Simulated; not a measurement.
# Si23BHO48 defect cell: relaxing the atoms and phonons

Aim: for Si23BHO48 defect cell, 2 runs in a chain (relaxing the atoms and phonons).

Program: an electronic-structure code. Level of theory: DFT r2SCAN, scalar-relativistic, plane waves, PAW. These are calculated values, not measurements.

### Step 1. Starting point

It takes space group P1 (No. 1, triclinic). The conventional cell has a = 9.832 Å, b = 9.832 Å, c = 10.818 Å, α = 90.00°, β = 90.00°, γ = 120.00°. H (site symmetry 1) has 1 O at 0.97 Å as nearest neighbours. O (site symmetry 1) has 1 H at 0.97 Å as nearest neighbours. B (site symmetry 1) has 4 O at 1.61 Å as nearest neighbours. Si (site symmetry 1) is surrounded by 4 O at 1.61 Å. Around O (site symmetry 1) lie 1 B at 1.61 Å and 1 Si at 1.61 Å. O (site symmetry 1) is surrounded by 2 Si at 1.61 Å. Only part of the 73 independent sites is listed.

Structure file:

```cif
data_structure
_symmetry_space_group_name_H-M 'P 1'
_symmetry_Int_Tables_number 1
_cell_length_a 9.8316
_cell_length_b 9.8316
_cell_length_c 10.8182
_cell_angle_alpha 90.000
_cell_angle_beta 90.000
_cell_angle_gamma 120.000
_cell_volume 905.60
loop_
_atom_site_label
_atom_site_type_symbol
_atom_site_fract_x
_atom_site_fract_y
_atom_site_fract_z
_atom_site_occupancy
H1 H 0.51309 0.13708 0.18017 1
O1 O 0.42690 0.13400 0.22617 1
B1 B 0.26515 0.00000 0.16667 1
Si1 Si 0.50000 0.26515 0.33333 1
O2 O 0.29290 0.86600 0.10717 1
O3 O 0.70710 0.07310 0.05950 1
O4 O 0.79290 0.36600 0.10717 1
O5 O 0.57310 0.20710 0.94050 1
O6 O 0.63400 0.42690 0.27383 1
Si2 Si 0.73485 0.23485 0.00000 1
O7 O 0.57310 0.20710 0.44050 1
O8 O 0.63400 0.92690 0.27383 1
O9 O 0.20710 0.07310 0.05950 1
Si3 Si 0.76515 0.50000 0.16667 1
Si4 Si 0.76515 0.00000 0.16667 1
O10 O 0.13400 0.92690 0.27383 1
O11 O 0.36600 0.29290 0.39283 1
O12 O 0.36600 0.79290 0.39283 1
O13 O 0.86600 0.29290 0.39283 1
Si5 Si 0.23485 0.23485 0.00000 1
O14 O 0.29290 0.36600 0.10717 1
O15 O 0.70710 0.57310 0.05950 1
Si6 Si 0.73485 0.23485 0.50000 1
Si7 Si 0.50000 0.76515 0.33333 1
Si8 Si 0.50000 0.26515 0.83333 1
Si9 Si 0.23485 0.73485 0.00000 1
O16 O 0.36600 0.29290 0.89283 1
O17 O 0.92690 0.13400 0.22617 1
O18 O 0.36600 0.79290 0.89283 1
O19 O 0.86600 0.29290 0.89283 1
O20 O 0.92690 0.63400 0.22617 1
Si10 Si 0.00000 0.26515 0.33333 1
O21 O 0.42690 0.63400 0.22617 1
O22 O 0.70710 0.07310 0.55950 1
O23 O 0.79290 0.86600 0.10717 1
Si11 Si 0.23485 0.23485 0.50000 1
Si12 Si 0.00000 0.76515 0.33333 1
Si13 Si 0.23485 0.73485 0.50000 1
O24 O 0.20710 0.07310 0.55950 1
O25 O 0.20710 0.57310 0.05950 1
O26 O 0.42690 0.13400 0.72617 1
O27 O 0.07310 0.70710 0.94050 1
O28 O 0.63400 0.42690 0.77383 1
O29 O 0.07310 0.70710 0.44050 1
Si14 Si 0.50000 0.76515 0.83333 1
O30 O 0.29290 0.86600 0.60717 1
Si15 Si 0.26515 0.50000 0.16667 1
O31 O 0.57310 0.70710 0.94050 1
O32 O 0.63400 0.92690 0.77383 1
O33 O 0.79290 0.36600 0.60717 1
O34 O 0.57310 0.70710 0.44050 1
O35 O 0.07310 0.20710 0.94050 1
O36 O 0.13400 0.42690 0.27383 1
O37 O 0.13400 0.92690 0.77383 1
O38 O 0.07310 0.20710 0.44050 1
Si16 Si 0.73485 0.73485 0.00000 1
O39 O 0.70710 0.57310 0.55950 1
Si17 Si 0.26515 0.00000 0.66667 1
Si18 Si 0.00000 0.26515 0.83333 1
Si19 Si 0.00000 0.76515 0.83333 1
O40 O 0.86600 0.79290 0.39283 1
O41 O 0.29290 0.36600 0.60717 1
Si20 Si 0.76515 0.50000 0.66667 1
Si21 Si 0.73485 0.73485 0.50000 1
Si22 Si 0.76515 0.00000 0.66667 1
O42 O 0.20710 0.57310 0.55950 1
O43 O 0.86600 0.79290 0.89283 1
O44 O 0.92690 0.13400 0.72617 1
O45 O 0.79290 0.86600 0.60717 1
O46 O 0.92690 0.63400 0.72617 1
O47 O 0.42690 0.63400 0.72617 1
O48 O 0.13400 0.42690 0.77383 1
Si23 Si 0.26515 0.50000 0.66667 1
```

### Step 2. Relaxing the atoms: Si23BHO48 defect cell, no spin

input.yaml

```yaml
crystal:
  lattice:
    - [9.8316, 0.0, 0.0]
    - [-4.9158, 8.51441536, 0.0]
    - [0.0, 0.0, 10.8182]
  atoms:
    - { symbol: H, position: [0.51308766, 0.1370764, 0.18017147] }
    - { symbol: O, position: [0.4269, 0.134, 0.22616667] }
    - { symbol: B, position: [0.26515, 0.0, 0.16666667] }
    - { symbol: Si, position: [0.5, 0.26515, 0.33333333] }
    - { symbol: O, position: [0.2929, 0.866, 0.10716667] }
    - { symbol: O, position: [0.7071, 0.0731, 0.0595] }
    - { symbol: O, position: [0.7929, 0.366, 0.10716667] }
    - { symbol: O, position: [0.5731, 0.2071, 0.9405] }
    - { symbol: O, position: [0.634, 0.4269, 0.27383333] }
    - { symbol: Si, position: [0.73485, 0.23485, 0.0] }
    - { symbol: O, position: [0.5731, 0.2071, 0.4405] }
    - { symbol: O, position: [0.634, 0.9269, 0.27383333] }
    - { symbol: O, position: [0.2071, 0.0731, 0.0595] }
    - { symbol: Si, position: [0.76515, 0.5, 0.16666667] }
    - { symbol: Si, position: [0.76515, 0.0, 0.16666667] }
    - { symbol: O, position: [0.134, 0.9269, 0.27383333] }
    - { symbol: O, position: [0.366, 0.2929, 0.39283333] }
    - { symbol: O, position: [0.366, 0.7929, 0.39283333] }
    - { symbol: O, position: [0.866, 0.2929, 0.39283333] }
    - { symbol: Si, position: [0.23485, 0.23485, 0.0] }
    - { symbol: O, position: [0.2929, 0.366, 0.10716667] }
    - { symbol: O, position: [0.7071, 0.5731, 0.0595] }
    - { symbol: Si, position: [0.73485, 0.23485, 0.5] }
    - { symbol: Si, position: [0.5, 0.76515, 0.33333333] }
    - { symbol: Si, position: [0.5, 0.26515, 0.83333333] }
    - { symbol: Si, position: [0.23485, 0.73485, 0.0] }
    - { symbol: O, position: [0.366, 0.2929, 0.89283333] }
    - { symbol: O, position: [0.9269, 0.134, 0.22616667] }
    - { symbol: O, position: [0.366, 0.7929, 0.89283333] }
    - { symbol: O, position: [0.866, 0.2929, 0.89283333] }
    - { symbol: O, position: [0.9269, 0.634, 0.22616667] }
    - { symbol: Si, position: [0.0, 0.26515, 0.33333333] }
    - { symbol: O, position: [0.4269, 0.634, 0.22616667] }
    - { symbol: O, position: [0.7071, 0.0731, 0.5595] }
    - { symbol: O, position: [0.7929, 0.866, 0.10716667] }
    - { symbol: Si, position: [0.23485, 0.23485, 0.5] }
    - { symbol: Si, position: [0.0, 0.76515, 0.33333333] }
    - { symbol: Si, position: [0.23485, 0.73485, 0.5] }
    - { symbol: O, position: [0.2071, 0.0731, 0.5595] }
    - { symbol: O, position: [0.2071, 0.5731, 0.0595] }
    - { symbol: O, position: [0.4269, 0.134, 0.72616667] }
    - { symbol: O, position: [0.0731, 0.7071, 0.9405] }
    - { symbol: O, position: [0.634, 0.4269, 0.77383333] }
    - { symbol: O, position: [0.0731, 0.7071, 0.4405] }
    - { symbol: Si, position: [0.5, 0.76515, 0.83333333] }
    - { symbol: O, position: [0.2929, 0.866, 0.60716667] }
    - { symbol: Si, position: [0.26515, 0.5, 0.16666667] }
    - { symbol: O, position: [0.5731, 0.7071, 0.9405] }
    - { symbol: O, position: [0.634, 0.9269, 0.77383333] }
    - { symbol: O, position: [0.7929, 0.366, 0.60716667] }
    - { symbol: O, position: [0.5731, 0.7071, 0.4405] }
    - { symbol: O, position: [0.0731, 0.2071, 0.9405] }
    - { symbol: O, position: [0.134, 0.4269, 0.27383333] }
    - { symbol: O, position: [0.134, 0.9269, 0.77383333] }
    - { symbol: O, position: [0.0731, 0.2071, 0.4405] }
    - { symbol: Si, position: [0.73485, 0.73485, 0.0] }
    - { symbol: O, position: [0.7071, 0.5731, 0.5595] }
    - { symbol: Si, position: [0.26515, 0.0, 0.66666667] }
    - { symbol: Si, position: [0.0, 0.26515, 0.83333333] }
    - { symbol: Si, position: [0.0, 0.76515, 0.83333333] }
    - { symbol: O, position: [0.866, 0.7929, 0.39283333] }
    - { symbol: O, position: [0.2929, 0.366, 0.60716667] }
    - { symbol: Si, position: [0.76515, 0.5, 0.66666667] }
    - { symbol: Si, position: [0.73485, 0.73485, 0.5] }
    - { symbol: Si, position: [0.76515, 0.0, 0.66666667] }
    - { symbol: O, position: [0.2071, 0.5731, 0.5595] }
    - { symbol: O, position: [0.866, 0.7929, 0.89283333] }
    - { symbol: O, position: [0.9269, 0.134, 0.72616667] }
    - { symbol: O, position: [0.7929, 0.866, 0.60716667] }
    - { symbol: O, position: [0.9269, 0.634, 0.72616667] }
    - { symbol: O, position: [0.4269, 0.634, 0.72616667] }
    - { symbol: O, position: [0.134, 0.4269, 0.77383333] }
    - { symbol: Si, position: [0.26515, 0.5, 0.66666667] }
scf:
  occupations: { method: fixed }
output:
  forces: true
  stress: false
  eigenvalues: true
kpoints:
  mp_grid: { grid: [1, 1, 1] }
hamiltonian:
  xc: r2scan
relax:
  f_tol: 0.01
  max_steps: 100
```

Command:

```sh
> dft run input.yaml --threads 8 --pin off --max-ram 16384MiB --backend cpu --events-out ev --progress --plain --runs-dir out
```

What it wrote:

```text
Warning: RAYON_NUM_THREADS=8 ignored (pool sized by the plan → 8); use --threads N
Engine: dft, x86_64-unknown-linux-gnu
Pseudopotentials: kind: paw
Pseudopotential: H, paw, valence charge 1, recommended cutoff 500 eV (meta_gga), H.paw
Pseudopotential: O, paw, valence charge 6, recommended cutoff 500 eV (meta_gga), O.paw
Pseudopotential: B, paw, valence charge 3, recommended cutoff 500 eV (meta_gga), B.paw
Pseudopotential: Si, paw, valence charge 4, recommended cutoff 500 eV (meta_gga), Si.paw
Functional definition: r2SCAN
  parameter k0 = 0.174
  parameter k1 = 0.065
  parameter a1 = 4.9479
  exchange = r2scan_x(k0 = k0, k1 = k1, a1 = a1)
  correlation = r2scan_c
Crystal: 73 atoms, lattice volume = 905.595 Å³
Basis set: ecut = 500 eV, 22965 PW (Γ), exchange–correlation on 288×288×320 points (64 copies of the dense FFT grid, shifted against one another)
Bands: 265, of which v1, the nominal top of the filled ones, is band 192 counted from 1 (191 counted from 0)
Symmetry: 1 space group operations
Space group: P1 (ITA 1), of the structure as read, at distance tolerance 9.7e-5 Å
k-points: 1
Non-local potential: H, projectors of the file, l = 0: 2, l = 1: 1
Non-local potential: O, projectors of the file, l = 0: 2, l = 1: 2, l = 2: 1
Non-local potential: B, projectors of the file, l = 0: 2, l = 1: 2, l = 2: 1
Non-local potential: Si, projectors of the file, l = 0: 2, l = 1: 2, l = 2: 2
PAW form: soft (Blöchl's): semilocal exchange-correlation on the pseudo side does not see the compensation charge
PAW frozen core: O, regenerated for the run's functional (the file was generated under x = pbe(κ = 0.804, μ = 0.2195149727645171), c = pbe(β = 0.06672455060314922))
PAW frozen core: B, regenerated for the run's functional (the file was generated under x = pbe(κ = 0.804, μ = 0.2195149727645171), c = pbe(β = 0.06672455060314922))
PAW frozen core: Si, regenerated for the run's functional (the file was generated under x = pbe(κ = 0.804, μ = 0.2195149727645171), c = pbe(β = 0.06672455060314922))
PAW one-centre angular grid: H, 302 points (default); XC on 160 Gauss nodes
PAW one-centre angular grid: O, 302 points (default); XC on 160 Gauss nodes
PAW one-centre angular grid: B, 302 points (default); XC on 160 Gauss nodes
PAW one-centre angular grid: Si, 302 points (default); XC on 160 Gauss nodes
Initial density: superposition of atomic densities (neutral atoms: chi_scale 0, normalization atom), corrected by the library's trained network
Initial wavefunctions: pseudopotential atomic-orbital guess
Functional: x = r2scan, c = r2scan; τ floored in thin density (d = 2e-4 eV/Å³)
SCF iter   1: F=—  HF=-42249.636926 eV  |F-HF|=—  |Δ(HF+E_count)|=         —  Δρ=7.21e-3  dr2=4.92e-1  dr2_τ=6.37e0  ethr=1.77e-3  ⟨swp⟩=5.0  Hψ=1068  notcnv=0  defer=71
preconditioner: auto → Resta (q_TF=auto, 2.365 Å⁻¹)  ε∞=2.8  [insulator: Δε(μ)=5.611 eV  Ē_g=18.223 eV  n_scr=212 (ndim 8)  ℏωp=24.2 eV  f_vac=0.112  ε∞_Penn≈2.8]
SCF iter   2: F=—  HF=-42251.631506 eV  |F-HF|=—  |Δ(HF+E_count)|=    1.99e0  Δρ=4.77e-3  dr2=1.50e-1  dr2_τ=1.00e-2  ethr=1.28e-4  ⟨swp⟩=3.0  Hψ=501  notcnv=0  defer=71
SCF iter   3: F=—  HF=-42251.605952 eV  |F-HF|=—  |Δ(HF+E_count)|=   2.56e-2  Δρ=7.27e-4  dr2=3.87e-3  dr2_τ=1.51e-3  ethr=3.92e-5  ⟨swp⟩=2.0  Hψ=346  notcnv=0  defer=71
SCF iter   4: F=—  HF=-42251.606130 eV  |F-HF|=—  |Δ(HF+E_count)|=   1.78e-4  Δρ=3.41e-4  dr2=6.57e-4  dr2_τ=1.05e-4  ethr=1.01e-6  ⟨swp⟩=3.0  Hψ=395  notcnv=0  defer=71
SCF iter   5: F=—  HF=-42251.607219 eV  |F-HF|=—  |Δ(HF+E_count)|=   1.09e-3  Δρ=9.17e-5  dr2=5.99e-5  dr2_τ=7.71e-6  ethr=1.71e-7  ⟨swp⟩=2.0  Hψ=457  notcnv=0  defer=71
SCF iter   6: F=—  HF=-42251.607245 eV  |F-HF|=—  |Δ(HF+E_count)|=   2.65e-5  Δρ=3.21e-5  dr2=1.02e-5  dr2_τ=6.76e-7  ethr=1.56e-8  ⟨swp⟩=3.0  Hψ=393  notcnv=0  defer=71
SCF iter   7: F=-42251.607248 eV  HF=-42251.607248 eV  |F-HF|=7.33e-8  |Δ(HF+E_count)|=   2.68e-6  Δρ=1.10e-5  dr2=1.01e-6  dr2_τ=1.19e-7  ethr=6.51e-10  ⟨swp⟩=18.0  Hψ=1775  notcnv=0
[... 133 lines left out ...]
    - { symbol: O, position: [0.2910033193175425, 0.36237465598222846, 0.10984698766539296] }
    - { symbol: O, position: [0.704823605010727, 0.5698341534909277, 0.05751714505418419] }
    - { symbol: Si, position: [0.7392562969245927, 0.23773854045955822, 0.5047440358068846] }
    - { symbol: Si, position: [0.500941727334294, 0.7654629696831032, 0.33231710232034634] }
    - { symbol: Si, position: [0.5030196945536517, 0.2690575824419046, 0.8331414656462978] }
    - { symbol: Si, position: [0.23013994312089553, 0.7367000368216394, 0.0008145398912365009] }
    - { symbol: O, position: [0.3684118335607919, 0.29232761182636824, 0.8973453762876734] }
    - { symbol: O, position: [0.9258739686364269, 0.13367462824059625, 0.22689447031513138] }
    - { symbol: O, position: [0.3706196667521864, 0.8028487425842523, 0.8996892375094016] }
    - { symbol: O, position: [0.8740282014617389, 0.29656678563056077, 0.8938637535733642] }
    - { symbol: O, position: [0.9273390447266711, 0.6351355556313054, 0.2238143870978025] }
    - { symbol: Si, position: [-0.0004644518366505035, 0.266935227673094, 0.33310939542659435] }
    - { symbol: O, position: [0.4273713980006632, 0.6330725788398545, 0.22606640914233547] }
    - { symbol: O, position: [0.7109474284270683, 0.073577667138493, 0.560276941482412] }
    - { symbol: O, position: [0.79064838097646, 0.8625735416162523, 0.10934484630263343] }
    - { symbol: Si, position: [0.237303874096482, 0.2382388224948512, 0.4969064628124062] }
    - { symbol: Si, position: [0.003939955374380966, 0.7740073719476865, 0.3253736872865328] }
    - { symbol: Si, position: [0.23625616778040506, 0.7402302440525365, 0.49897504634200807] }
    - { symbol: O, position: [0.20694824624427827, 0.07729050115952277, 0.5606248558786882] }
    - { symbol: O, position: [0.20967201051206524, 0.5761789997403047, 0.05899011144732458] }
    - { symbol: O, position: [0.4299149414473268, 0.13864241420522605, 0.7249829922073957] }
    - { symbol: O, position: [0.06874923923957016, 0.6985324411197044, 0.9330775066779766] }
    - { symbol: O, position: [0.6338594682576676, 0.43278729228235024, 0.7716795293007882] }
    - { symbol: O, position: [0.08070109498153388, 0.7210709882916544, 0.4338944281384399] }
    - { symbol: Si, position: [0.4994060704028322, 0.7695642176422882, 0.8354578043293768] }
    - { symbol: O, position: [0.2944006027343915, 0.8700836829256817, 0.6075974676749031] }
    - { symbol: Si, position: [0.26475628410425045, 0.499410524170957, 0.165850799327422] }
    - { symbol: O, position: [0.5712859939161694, 0.7057578483237847, 0.9400547360618451] }
    - { symbol: O, position: [0.6364098316137478, 0.9306391260664776, 0.7760977275270976] }
    - { symbol: O, position: [0.8003161561281824, 0.36854463055909925, 0.6126865671752563] }
    - { symbol: O, position: [0.5774169557545041, 0.7095527692408903, 0.4378714166690148] }
    - { symbol: O, position: [0.07453458747911745, 0.20194090995017566, 0.9419021804180767] }
    - { symbol: O, position: [0.1322221057508822, 0.42927968054723054, 0.27281137422359386] }
    - { symbol: O, position: [0.1364736882950453, 0.9322449637372213, 0.7759279712235122] }
    - { symbol: O, position: [0.07335979019964053, 0.20992784461154804, 0.4407471787190834] }
    - { symbol: Si, position: [0.7331453078604524, 0.7331227364073334, -0.0002330998507834893] }
    - { symbol: O, position: [0.7094229939304563, 0.571048413166056, 0.552086793063112] }
    - { symbol: Si, position: [0.2666423420995206, 0.004506236630353298, 0.6672863022374649] }
    - { symbol: Si, position: [0.004841011473611406, 0.26339735701662714, 0.8341537671463328] }
    - { symbol: Si, position: [-3.303948270555468e-5, 0.7679326211933223, 0.8311174526832841] }
    - { symbol: O, position: [0.8714368867673542, 0.8018108804041388, 0.3900176160456271] }
    - { symbol: O, position: [0.3019960869789333, 0.3765509764851182, 0.5996171920854562] }
    - { symbol: Si, position: [0.7662743088893964, 0.5026935109238897, 0.6645096255338778] }
    - { symbol: Si, position: [0.7393740021806643, 0.736584027408797, 0.497295316796764] }
    - { symbol: Si, position: [0.7674480497198538, -0.0010867239779895354, 0.6681239934441894] }
    - { symbol: O, position: [0.2024969799530123, 0.5757757822383036, 0.5589542639751837] }
    - { symbol: O, position: [0.8671107045771298, 0.7956909614561043, 0.8940565636743314] }
    - { symbol: O, position: [0.9308336680868103, 0.13158001905950256, 0.7269515875817154] }
    - { symbol: O, position: [0.7928747645235398, 0.8626762551938543, 0.6087740678709515] }
    - { symbol: O, position: [0.9275189414341287, 0.6425498739265317, 0.7199540339819038] }
    - { symbol: O, position: [0.4252833196895637, 0.6416672542564456, 0.7253679015505539] }
    - { symbol: O, position: [0.1383230371943121, 0.42428909105095924, 0.7726006986931957] }
    - { symbol: Si, position: [0.26657244611850645, 0.5039847575120595, 0.6638566241916949] }
```

Wall time 2.1 min (8 threads of Intel Xeon Platinum 8375C at 2.90GHz (Ice Lake), shared host); peak memory 2.5 GiB.

The steps of the relaxation:

```csv
step,E - E(step 1) (eV/cell),largest force component (eV/Å)
1,0.0000,3.6223
2,-1.5076,1.8584
3,-1.9627,1.2201
4,-1.8087,5.4973
5,-2.1151,0.3218
6,-2.1475,0.2295
7,-2.1790,0.4930
8,-2.2302,0.2397
9,-2.2724,0.2000
10,-2.2892,0.1718
11,-2.2905,0.1877
12,-2.2932,0.0547
13,-2.2936,0.0530
14,-2.2937,0.0670
15,-2.2939,0.0057
16,-2.2939,0.0057
```

Step 1 is the start. Step 4 was tried and not accepted.

(Continued in part 2 of 2.)
